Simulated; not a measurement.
# YS: the cost of one run

Computed with an electronic-structure code (DFT PBEsol, scalar-relativistic, plane waves, PAW, unless a step's input says otherwise).

3 further runs of the same task are left out: 2 that didn't finish, 1 set aside as unsound or not needed.

## (1) The starting structure

The structure is cubic, space group Fm-3m (No. 225). The conventional cell has a = 5.487 Å, b = 5.487 Å, c = 5.487 Å, α = 90.00°, β = 90.00°, γ = 90.00°. Y (site symmetry m-3m) has 6 S at 2.74 Å as nearest neighbours. S (site symmetry m-3m) has 6 Y at 2.74 Å as nearest neighbours.

Coordinates:

```cif
data_structure
_symmetry_space_group_name_H-M 'Fm-3m'
_symmetry_Int_Tables_number 225
_cell_length_a 5.4873
_cell_length_b 5.4873
_cell_length_c 5.4873
_cell_angle_alpha 90.000
_cell_angle_beta 90.000
_cell_angle_gamma 90.000
_cell_volume 165.23
loop_
_atom_site_label
_atom_site_type_symbol
_atom_site_symmetry_multiplicity
_atom_site_Wyckoff_symbol
_atom_site_fract_x
_atom_site_fract_y
_atom_site_fract_z
_atom_site_occupancy
Y1 Y 4 b 0.50000 0.00000 0.00000 1
S1 S 4 a 0.00000 0.00000 0.00000 1
```

The structure comes from the Crystallography Open Database.

## (2) A single atom displaced

Against the listed cell: atom 2 (S) moved by 0.15 Å.

The input, input.yaml:

```yaml
crystal:
  lattice:
    - [0.0, 2.74365, 2.74365]
    - [2.74365, 0.0, 2.74365]
    - [2.74365, 2.74365, 0.0]
  atoms:
    - { symbol: "Y", position: [0.5, 0.5, 0.5] }
    - { symbol: S, position: [0.0084577114, 0.0398356204, -0.0150729867] }
basis:
  ecutwfc: 420
kpoints:
  mp_grid: { grid: [12, 12, 12] }
hamiltonian:
  xc: pbesol
scf:
  occupations: { method: gaussian, width: 0.1 }
output:
  forces: true
  stress: true
  eigenvalues: true
```

On the command line:

```console
$ dft run input.yaml --threads 1 --pin off --max-ram 1331MiB --backend cpu --events-out ev --progress --plain --runs-dir out
```

**Question.** How long does this run take on 1 thread of an x86-64 CPU, shared host, and how much memory does it need?

About 67 s, with a peak of 0.81 GiB.
